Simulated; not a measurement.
# SnPbSe2: the cost of one run

Method: DFT PBE+D3(BJ), scalar-relativistic, plane waves, PAW.

That is the level of the relaxation; later steps name their own.

### 1 The structure to begin with

It takes space group Pm (No. 6, monoclinic). Conventional cell: a = 4.612 Å, b = 8.666 Å, c = 11.809 Å, α = 90.00°, β = 90.00°, γ = 90.00°. Pb (site symmetry 1) has 3 Se at 2.78 to 2.93 Å as nearest neighbours. Pb (site symmetry m) is surrounded by 3 Se at 2.78 to 2.93 Å. Sn (site symmetry m) is surrounded by 3 Se at 2.78 to 2.93 Å. Sn (site symmetry 1) has 3 Se at 2.78 to 2.93 Å as nearest neighbours. Se (site symmetry 1) has 2 Pb at 2.78 to 2.93 Å and 1 Sn at 2.93 Å as nearest neighbours. Se (site symmetry m) is surrounded by 3 Pb at 2.78 to 2.93 Å. Only part of the 12 independent sites is listed.

Coordinates:

```
CELL_PARAMETERS angstrom
11.80938 0.00000 0.00000
0.00000 8.66573 0.00000
0.00000 0.00000 4.61207
ATOMIC_POSITIONS crystal
Pb 0.12300 0.12500 0.09100
Pb 0.12300 0.62500 0.09100
Pb 0.37700 0.37500 0.59100
Sn 0.37700 0.87500 0.59100
Sn 0.62300 0.12500 0.40900
Sn 0.62300 0.62500 0.40900
Pb 0.87700 0.37500 0.90900
Sn 0.87700 0.87500 0.90900
Se 0.35700 0.12500 0.01600
Se 0.35700 0.62500 0.01600
Se 0.14300 0.37500 0.51600
Se 0.14300 0.87500 0.51600
Se 0.85700 0.12500 0.48400
Se 0.85700 0.62500 0.48400
Se 0.64300 0.37500 0.98400
Se 0.64300 0.87500 0.98400
```

(A quick probe on a coarse mesh, which set the mesh and smearing, is not shown.)

### 3 Full relaxation

input.yaml reads:

```yaml
crystal:
  lattice:
    - [11.80937852, 0.0, 0.0]
    - [0.0, 8.6657261, 0.0]
    - [0.0, 0.0, 4.61206902]
  atoms:
    - { symbol: Pb, position: [0.123, 0.125, 0.091] }
    - { symbol: Pb, position: [0.123, 0.625, 0.091] }
    - { symbol: Pb, position: [0.377, 0.375, 0.591] }
    - { symbol: Sn, position: [0.377, 0.875, 0.591] }
    - { symbol: Sn, position: [0.623, 0.125, 0.409] }
    - { symbol: Sn, position: [0.623, 0.625, 0.409] }
    - { symbol: Pb, position: [0.877, 0.375, 0.909] }
    - { symbol: Sn, position: [0.877, 0.875, 0.909] }
    - { symbol: Se, position: [0.357, 0.125, 0.016] }
    - { symbol: Se, position: [0.357, 0.625, 0.016] }
    - { symbol: Se, position: [0.143, 0.375, 0.516] }
    - { symbol: Se, position: [0.143, 0.875, 0.516] }
    - { symbol: Se, position: [0.857, 0.125, 0.484] }
    - { symbol: Se, position: [0.857, 0.625, 0.484] }
    - { symbol: Se, position: [0.643, 0.375, 0.984] }
    - { symbol: Se, position: [0.643, 0.875, 0.984] }
basis:
  ecutwfc: 420
kpoints:
  mp_grid: { grid: [4, 4, 6] }
hamiltonian:
  xc: pbe
  dispersion: d3bj
scf:
  occupations: { method: gaussian, width: 0.02 }
output:
  forces: true
  stress: true
  eigenvalues: true
relax:
  adjacent_minimum: "off"
  f_tol: 0.005
  max_steps: 80
  cell: { stress_tol: 0.05 }
```

Command:

```
dft run input.yaml --threads 4 --pin off --max-ram 10240MiB --backend cpu --events-out ev --progress --plain --runs-dir out
```

Q: Estimate wall time and peak memory on 4 threads of Arm Neoverse V1, shared host.

About 22 min, with a peak of 2.8 GiB.
